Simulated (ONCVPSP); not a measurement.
# An ONCV potential for P, from input to tests

Task: generate the file, and judge it by its errors in other configurations, its logarithmic derivatives, its ghosts and its cutoff.

Program: ONCVPSP 4.0.1. Reference atom: PBE, scalar-relativistic, spherical and spin-unpolarised. All values are calculated.

## 1. The design

Typed settings, in words:

| Quantity | Value |
| --- | --- |
| element | phosphorus (P, Z = 15) |
| type | optimised norm-conserving Vanderbilt (ONCV) |
| frozen core | [Ne] |
| valence charge | 5 |
| reference configuration | 3s2 3p3 |
| partial waves | 3s: rc 1.60 bohr, ncon 5, nbas 8, qcut 3.4 1/bohr, 3 projectors, debl 1 Ha; 3p: rc 1.25 bohr, ncon 3, nbas 6, qcut 6.2 1/bohr, local; d scattering state at 0.18 Ha: rc 1.70 bohr, ncon 3, nbas 6, qcut 5.8 1/bohr, 2 projectors, debl 2.6 Ha |
| local potential | the p channel |
| core correction | polynomial model core, fcfact 0.35 |

The nodes and maxima of the atom's own shells, from an earlier all-electron run, set the scale for the radii.

All-electron outer shells of the reference configuration (PBE, scalar-relativistic, ld1.x):

```
shell  level (eV)  outermost node (bohr)  outermost maximum (bohr)
   2s     -173.99                   0.14                      0.42
   2p     -124.49                      –                      0.36
   3s      -13.97                   0.65                      1.58
   3p       -5.51                   0.64                      1.83
```

## 2. Generating the potential

Contents of P.dat:

```
# ATOM AND REFERENCE CONFIGURATION
# atsym  z   nc   nv     iexc    psfile
  P 15.00    3    2        4      upf
#
#   n    l    f
    1    0    2.00
    2    0    2.00
    2    1    6.00
    3    0    2.00
    3    1    3.00
#
# PSEUDOPOTENTIAL AND OPTIMIZATION
# lmax
    2
#
#   l,   rc,      ep,       ncon, nbas, qcut
    0    1.60    0.00    5    8    3.40
    1    1.25    0.00    3    6    6.20
    2    1.70    0.18    3    6    5.80
#
# LOCAL POTENTIAL
# lloc, lpopt,  rc(5),   dvloc0
    1    5    1.25    0.00
#
# VANDERBILT-KLEINMAN-BYLANDER PROJECTORs
# l, nproj, debl
    0    3    1.00
    1    0    3.30
    2    2    2.60
#
# MODEL CORE CHARGE
# icmod, fcfact, rcfact
    1    0.35    0.00
#
# LOG DERIVATIVE ANALYSIS
# epsh1, epsh2, depsh
   -2.00    5.00    0.02
#
# OUTPUT GRID
# rlmax, drl
    6.00    0.01
#
# TEST CONFIGURATIONS
# ncnf
    4
# nvcnf
#   n    l    f
    2
    3    0    2.00
    3    1    2.00
#
    2
    3    0    2.00
    3    1    1.00
#
    2
    3    0    2.00
    3    1    0.00
#
    2
    3    0    0.00
    3    1    5.00
#
```

Run with:

```sh
$ oncvpsp.x < P.dat > P.out
```

Output in P.out (without the consistency checks and plot data):

```text
ONCVPSP  (Optimized Norm-Conservinng Vanderbilt PSeudopotential)
scalar-relativistic version 4.0.1

#   n    l    f        energy (Ha)
    1    0    2.00    -7.6591891E+01
    2    0    2.00    -6.3940627E+00
    2    1    6.00    -4.5750485E+00
    3    0    2.00    -5.1336413E-01
    3    1    3.00    -2.0237180E-01

Reference configufation results
  iterations    26
  all-electron total energy (Ha)   -3.41902143D+02

Begin loop to  construct optimized pseudo wave functions
and semi-local pseudopoentials for all angular momenta

   Wellstate for l =  0  n =  4
     eigenvalue =   0.4866
     asymptotic potential =   0.9866
     half-point radius =  4.0673

   Wellstate for l =  0  n =  5
     eigenvalue =   1.4866
     asymptotic potential =   1.9866
     half-point radius =  4.3180

Calculating optimized projector #   1

 for l=   0

    Fraction of norm inside rc  0.380872
    Optimizing pswf for qcut=   3.40 a_B^-1,  ecut=   5.78 Ha
    Residual kinetic energy error=  1.67D-02 Ha

    Energy error per electron        Cutoff
         Ha          eV             Ha
         0.01000     0.27211        6.76
         0.00100     0.02721       32.92
         0.00010     0.00272       53.28
         0.00001     0.00027       63.46

Calculating optimized projector #   2

 for l=   0

    Fraction of norm inside rc  0.144091
    Optimizing pswf for qcut=   3.40 a_B^-1,  ecut=   5.78 Ha
    Residual kinetic energy error=  1.58D-02 Ha

    Energy error per electron        Cutoff
         Ha          eV             Ha
         0.01000     0.27211        6.62
         0.00100     0.02721       33.67
         0.00010     0.00272       78.36
         0.00001     0.00027       91.08

Calculating optimized projector #   3

 for l=   0

    Fraction of norm inside rc  0.094553
    Optimizing pswf for qcut=   3.40 a_B^-1,  ecut=   5.78 Ha
    Residual kinetic energy error=  2.75D-02 Ha

    Energy error per electron        Cutoff
         Ha          eV             Ha
         0.01000     0.27211        7.42
         0.00100     0.02721       23.72
         0.00010     0.00272       71.95
         0.00001     0.00027      110.72

Calculating optimized projector #   1

 for l=   1

    Fraction of norm inside rc  0.101087
    Optimizing pswf for qcut=   6.18 a_B^-1,  ecut=  19.13 Ha
    Residual kinetic energy error=  7.07D-04 Ha

    Energy error per electron        Cutoff
         Ha          eV             Ha
         0.01000     0.27211        3.05
         0.00100     0.02721       15.34
         0.00010     0.00272       71.47

   Wellstate for l =  2  n =  3
     eigenvalue =   0.1800
     asymptotic potential =   0.6800
     half-point radius =  6.5422

   Wellstate for l =  2  n =  5
     eigenvalue =   2.7800
     asymptotic potential =   3.2800
     half-point radius =  3.5611

Calculating optimized projector #   1

 for l=   2

    Fraction of norm inside rc  0.100751
    Optimizing pswf for qcut=   5.81 a_B^-1,  ecut=  16.85 Ha
    Residual kinetic energy error=  8.49D-05 Ha

    Energy error per electron        Cutoff
         Ha          eV             Ha
         0.01000     0.27211        7.40
         0.00100     0.02721       12.43
         0.00010     0.00272       16.73
         0.00001     0.00027       44.11

Calculating optimized projector #   2

 for l=   2

    Fraction of norm inside rc  0.153080
    Optimizing pswf for qcut=   5.81 a_B^-1,  ecut=  16.85 Ha
    Residual kinetic energy error=  8.71D-03 Ha

    Energy error per electron        Cutoff
         Ha          eV             Ha
         0.01000     0.27211       16.47
         0.00100     0.02721       32.49
         0.00010     0.00272       59.93
         0.00001     0.00027       85.94

Construct Vanderbilt / Kleinmman-Bylander projectors

B matrix Hermiticity error, ll=   0
   1   2    4.7366E-05
   1   3   -9.2523E-05
   2   3    3.4779E-05

  Orthonormal projector coefficients -6.5744E+01  6.4471E+00  5.0422E+00

B matrix Hermiticity error, ll=   2
   1   2   -4.5483E-05

  Orthonormal projector coefficients -4.1429E+00 -1.6011E+00

Model core correction analysis
  based on d2Exc/dn_idn_j

d2excae - all-electron derivatives

   -1.784688D-02   -1.015861D-02
   -1.094829D-02   -6.320372D-03

d2excps - pseudofunction derivatives with no core correction

   -2.045355D-02   -1.171820D-02
   -1.244538D-02   -7.228599D-03

rms 2nd derivative error    1.753081E-03

Polynomial model core charge

d2excps - pseudofunction derivatives with core correction

   -1.846336D-02   -1.054000D-02
   -1.132955D-02   -6.512288D-03

rms 2nd derivative error    4.206236E-04

Pseudoatom total energy   -6.445448

Diagnostic tests using Vanderbilt-Kleinman-Bylander pseudopotentials
  1 or more projectors used as specified by nproj input data

   l    rcore       rmatch      e in        delta e   norm test  slope test

   0   1.6011794   1.6497947  -0.5133641  -0.0000032   1.0000308   1.0000784
   0   1.6011794   1.6497947   0.4866359   0.0000031   1.0001209   1.0001209
   0   1.6011794   1.6497947   1.4866359   0.0000027   1.0001760   1.0001760

   1   1.2529184   1.2909597  -0.2023718  -0.0000223   0.9999283   1.0001151

   2   1.7100854   1.7620073   0.1800000  -0.0000964   1.0000053   1.0000053
   2   1.7100854   1.7620073   2.7800000  -0.0000317   1.0001927   1.0001927

 Testing for bound ghosts
   n   l    E NL Schr. Eq   E Basis Diag.   E Cutoff

       0                       -5.633500    135.37  WARNING - GHOST(-)
   1   0       -0.513367       -0.507637    135.37

 Testing for highly-localized positive-energy ghosts
       l    <radius>/rc     E Basis Diag.   E Cutoff

       0        0.948602       13.223857    135.37  WARNING - GHOST(+)

Test configuration 0

   n   l     f        eae           eps        diff
   1   0  2.0000  -76.59189075
   2   0  2.0000   -6.39406272
   2   1  6.0000   -4.57504848
   3   0  2.0000   -0.51336413   -0.51336732   -3.19D-06
   3   1  3.0000   -0.20237180   -0.20239407   -2.23D-05

    Total energies and differences
      AE_ref= -3.41902143D+02  AE_tst= -3.41902143D+02  dif=  0.00D+00
      PS_ref= -6.44544789D+00  PS_tst= -6.44544789D+00  dif=  1.51D-14
      PSP excitation error= -1.51D-14

Test configuration 1

   n   l     f        eae           eps        diff
   1   0  2.0000  -76.99054902
   2   0  2.0000   -6.78485345
   2   1  6.0000   -4.96658816
   3   0  2.0000   -0.85579034   -0.85547213    3.18D-04
   3   1  2.0000   -0.52239719   -0.52219668    2.01D-04

    Total energies and differences
      AE_ref= -3.41902143D+02  AE_tst= -3.41544589D+02  dif=  3.58D-01
      PS_ref= -6.44544789D+00  PS_tst= -6.08793821D+00  dif=  3.58D-01
      PSP excitation error=  4.40D-05

Test configuration 2

   n   l     f        eae           eps        diff
   1   0  2.0000  -77.48150135
   2   0  2.0000   -7.25895834
   2   1  6.0000   -5.44219278
   3   0  2.0000   -1.24787342   -1.24685324    1.02D-03
   3   1  1.0000   -0.89209700   -0.89137824    7.19D-04

    Total energies and differences
      AE_ref= -3.41902143D+02  AE_tst= -3.40840950D+02  dif=  1.06D+00
      PS_ref= -6.44544789D+00  PS_tst= -5.38469812D+00  dif=  1.06D+00
      PSP excitation error=  4.43D-04

Test configuration 3

   n   l     f        eae           eps        diff
   1   0  2.0000  -78.05541584
   2   0  2.0000   -7.80532563
   2   1  6.0000   -5.99094681
   3   0  2.0000   -1.67625132   -1.67425077    2.00D-03

    Total energies and differences
      AE_ref= -3.41902143D+02  AE_tst= -3.39748055D+02  dif=  2.15D+00
      PS_ref= -6.44544789D+00  PS_tst= -4.29278283D+00  dif=  2.15D+00
      PSP excitation error=  1.42D-03

Test configuration 4

   n   l     f        eae           eps        diff
   1   0  2.0000  -76.70440325
   2   0  2.0000   -6.50373138
   2   1  6.0000   -4.68380435
   3   1  5.0000   -0.24225487   -0.24208127    1.74D-04

    Total energies and differences
      AE_ref= -3.41902143D+02  AE_tst= -3.41270039D+02  dif=  6.32D-01
      PS_ref= -6.44544789D+00  PS_tst= -5.81354539D+00  dif=  6.32D-01
      PSP excitation error=  2.01D-04
```

Run time: 2.6 s. Hardware: 1 thread of Intel Xeon Platinum 8488C, shared host.

All-electron and pseudo partial waves u(r) = r·R(r), from the program's wave files:

| r (bohr) | 3s AE | 3s PS |
| --- | --- | --- |
| 0.085 | 0.1560 | 0.0237 |
| 0.170 | -0.1008 | 0.0508 |
| 0.255 | -0.3022 | 0.0830 |
| 0.340 | -0.3743 | 0.1197 |
| 0.425 | -0.3399 | 0.1591 |
| 0.510 | -0.2385 | 0.2002 |
| 0.595 | -0.1026 | 0.2435 |
| 0.680 | 0.0448 | 0.2918 |
| 0.765 | 0.1890 | 0.3478 |
| 0.850 | 0.3215 | 0.4122 |
| 0.935 | 0.4377 | 0.4830 |
| 1.020 | 0.5359 | 0.5553 |
| 1.105 | 0.6163 | 0.6233 |
| 1.190 | 0.6799 | 0.6819 |
| 1.275 | 0.7278 | 0.7282 |
| 1.360 | 0.7613 | 0.7614 |
| 1.445 | 0.7821 | 0.7821 |
| 1.530 | 0.7918 | 0.7918 |
| 1.615 | 0.7922 | 0.7922 |
| 1.700 | 0.7847 | 0.7847 |
| 1.785 | 0.7708 | 0.7708 |
| 1.870 | 0.7518 | 0.7518 |
| 1.955 | 0.7288 | 0.7288 |
| 2.040 | 0.7028 | 0.7027 |
| 2.125 | 0.6746 | 0.6746 |
| 2.210 | 0.6449 | 0.6449 |

Densities times 4π (e/bohr³); a dash where the program caps the true core:

| r (bohr) | pseudo valence | true core | model core |
| --- | --- | --- | --- |
| 0.085 | 0.166 | – | 15.03 |
| 0.255 | 0.2899 | – | 14.61 |
| 0.425 | 0.459 | – | 12.77 |
| 0.595 | 0.6321 | – | 9.369 |
| 0.765 | 0.825 | 8.66 | 5.433 |
| 0.935 | 1.019 | 2.577 | 2.346 |
| 1.105 | 1.169 | 0.7618 | 0.7611 |
| 1.275 | 1.229 | 0.2271 | 0.2271 |
| 1.445 | 1.15 | 0.06826 | 0.06826 |
| 1.615 | 0.9896 | 0.02073 | 0.02073 |
| 1.785 | 0.808 | 0.006338 | 0.006338 |
| 1.955 | 0.6373 | 0.001956 | 0.001956 |
| 2.125 | 0.4914 | 0.0006082 | 0.0006082 |

## 3. Transferability, from the output's test configurations

The tests as a table, with energies relative to 3s2 3p3.

| valence configuration | charge | ΔE all-electron (eV) | error AE − PS (meV) |
| --- | --- | --- | --- |
| 3s2 3p2 | +1 | 9.730 | +1.2 |
| 3s2 3p1 | +2 | 28.877 | +12 |
| 3s2 3p0 | +3 | 58.616 | +39 |
| 3s0 3p5 | 0 | 17.200 | +5.5 |

## 4. Scattering by logarithmic derivatives

Taken from the files of the generation run. The phase is arctan(r·R′/R) of the radial function R, unwrapped, with energies in Ha. A pole is an energy at which the radial function vanishes at the test radius. The pseudo phase is shifted by a multiple of π to meet the all-electron one at the reference energy. Levels narrower than the energy grid can be missing from the poles. The last column is the largest difference on the grid between −0.5 and +0.5 Ha.

| channel | radius (bohr) | reference (Ha) | poles AE | poles PS | window around the reference with phases within 0.05 rad (Ha) | largest difference near zero (rad) |
| --- | --- | --- | --- | --- | --- | --- |
| s | 1.62 | -0.51 | 2.06 | 2.06 | the whole range | 0.000 |
| p | 1.27 | -0.20 | none | 4.39 | below 1.4 | 0.014 |
| d | 1.73 | 0.18 | 2.25 | 2.25 | below 4.5 | 0.000 |

Phases (rad) along the scan:

| E (Ha) | p AE | p PS | d AE | d PS |
| --- | --- | --- | --- | --- |
| -1.98 | 0.993 | 0.953 | 1.181 | 1.181 |
| -1.62 | 0.903 | 0.871 | 1.129 | 1.129 |
| -1.26 | 0.785 | 0.762 | 1.056 | 1.056 |
| -0.90 | 0.626 | 0.612 | 0.943 | 0.944 |
| -0.54 | 0.409 | 0.405 | 0.754 | 0.754 |
| -0.18 | 0.129 | 0.128 | 0.404 | 0.404 |
| 0.18 | -0.194 | -0.201 | -0.187 | -0.187 |
| 0.54 | -0.501 | -0.523 | -0.772 | -0.772 |
| 0.90 | -0.750 | -0.787 | -1.117 | -1.117 |
| 1.26 | -0.936 | -0.983 | -1.309 | -1.309 |
| 1.62 | -1.072 | -1.126 | -1.429 | -1.429 |
| 1.98 | -1.173 | -1.231 | -1.516 | -1.516 |
| 2.34 | -1.250 | -1.312 | -1.588 | -1.588 |
| 2.70 | -1.311 | -1.376 | -1.655 | -1.655 |
| 3.06 | -1.360 | -1.428 | -1.729 | -1.729 |
| 3.42 | -1.401 | -1.473 | -1.825 | -1.824 |
| 3.78 | -1.435 | -1.512 | -1.974 | -1.972 |
| 4.14 | -1.465 | -1.547 | -2.273 | -2.260 |
| 4.50 | -1.492 | -1.581 | -2.976 | -2.923 |
| 4.86 | -1.516 | -1.613 | -3.818 | -3.762 |

## 5. Convergence and ghost test

Read off the output, the cutoffs (Ha) at which the residual kinetic energy of the hardest occupied pseudo-wave falls to 1 and 0.1 mHa per electron: 33 Ha and 71 Ha.

The program's own ghost test: GHOST(-) flagged for s at -153.3 eV; GHOST(+) flagged for s at 359.8 eV.

Cutoff (Ha) at which the first wave of each channel reaches a given error (Ha per electron):

| error | s | p | d |
| --- | --- | --- | --- |
| 1.0e-02 | 6.8 | 3.1 | 7.4 |
| 3.2e-03 | 15.4 | 4.0 | 10.1 |
| 1.0e-03 | 32.9 | 15.3 | 12.4 |
| 3.2e-04 | 46.2 | 49.7 | 14.5 |
| 1.0e-04 | 53.3 | 71.5 | 16.7 |
| 3.2e-05 | 58.8 | 103.0 | 26.9 |

## 6. Outcome

```
                                                quantity                 value
  cutoffs for 1 and 0.1 mHa per electron, occupied waves       33 Ha and 71 Ha
                                            bound ghosts       s at -153.30 eV
                                          GHOST(+) flags           s at 360 eV
                            largest test error (AE − PS)  +39 meV, for 3s2 3p0
largest phase difference near zero energy, channels read             0.014 rad
 rms error of d²Exc/dn², without and with the model core     1.75 and 0.42 mHa
```

In words: A bound ghost (s) makes it unfit for use: electrons can fall into a state that the atom doesn't have. The worst unpolarised test, 3s2 3p0, is off by 39 meV on 58.6 eV; by total energies transferability rates as fair. That test lies far up in energy; among those under 40 eV, nearer to bonding, the largest error is 12 meV. The potential is of middling hardness: the looser tolerance needs 33 Ha. At the looser tolerance the 3s wave is the slowest; 3p needs 15 Ha. Near zero energy the phases of the channels with partial waves agree within 0.014 rad. The program also flags highly localised states, GHOST(+) (s).
